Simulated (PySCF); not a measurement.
# C2H6GdO2 (Gd(OCH3)2+): the cost of one run

Computed with PySCF 2.14.0. Level: PBE0, Gd lcecp-1-SVP with ECP53, O def2-SVP, C def2-SVP, H def2-SVP; scalar-relativistic core potentials, no spin–orbit coupling.

1 further run of the same task is left out (for a known fault of the program).

### 1 The starting structure

11 atoms, charge 1, spin multiplicity 1.

Bond lengths: Gd1–O2 2.077 Å, Gd1–O7 2.077 Å, O2–C3 1.410 Å, C3–H4 1.090 Å, C3–H5 1.090 Å, C3–H6 1.090 Å, O7–C8 1.410 Å, C8–H9 1.090 Å, C8–H10 1.090 Å, C8–H11 1.090 Å. Angles: O2–Gd1–O7 131.8°, Gd1–O2–C3 180.0°, O2–C3–H4 109.5°, O2–C3–H5 109.5°, O2–C3–H6 109.5°, H4–C3–H5 109.5°, H4–C3–H6 109.5°, H5–C3–H6 109.5°, Gd1–O7–C8 180.0°, O7–C8–H9 109.5°, O7–C8–H10 109.5°, O7–C8–H11 109.5°, H9–C8–H10 109.5°, H9–C8–H11 109.5°, H10–C8–H11 109.5°.

Coordinates:

```xyz
11

Gd    0.0000    0.0000    0.0000
O     1.8957    0.0000    0.8484
C     3.1827    0.0000    1.4244
H     3.9341    0.0000    0.6347
H     3.3044    0.8900    2.0418
H     3.3044   -0.8900    2.0418
O    -1.8957    0.0000    0.8484
C    -3.1827    0.0000    1.4244
H    -3.9341    0.0000    0.6347
H    -3.3044   -0.8900    2.0418
H    -3.3044    0.8900    2.0418
```

Formal oxidation states: Gd +3. Each metal's 7 4f electrons lie in its core potential, so multiplicities, spins and levels count the valence alone.

### 2 SCF at the start, singlet

run.py (the lines that set the calculation)

```python
mol = gto.M(atom='''
Gd     0.00000     0.00000     0.00000
O      1.89570     0.00000     0.84840
C      3.18270     0.00000     1.42440
H      3.93410     0.00000     0.63470
H      3.30440     0.89000     2.04180
H      3.30440    -0.89000     2.04180
O     -1.89570     0.00000     0.84840
C     -3.18270     0.00000     1.42440
H     -3.93410     0.00000     0.63470
H     -3.30440    -0.89000     2.04180
H     -3.30440     0.89000     2.04180''',
    basis={'Gd': 'lcecp-1-SVP', 'O': 'def2-SVP', 'C': 'def2-SVP', 'H': 'def2-SVP'},
    ecp={'Gd': 'lcecp-1-SVP'},
    charge=1, spin=0)
mf = dft.RKS(mol, xc='PBE0')
mf.grids.atom_grid = (50, 194)  # f atoms: unpruned, at least (60, 302)
mf = mf.density_fit()  # fitting sets: Gd AutoAux, O def2-universal-JKFIT, C def2-universal-JKFIT, H def2-universal-JKFIT
mf.conv_tol = 1e-08; mf.max_cycle = 55
mf.kernel(dm0)  # dm0: free metal ions and neutral atoms
```

The run is started by

```bash
$ OMP_NUM_THREADS=2 python run.py
```

Q: Estimate wall time and peak memory on 2 threads of Arm Neoverse V1, shared host.

About 4.2 s, with a peak of 0.73 GiB.
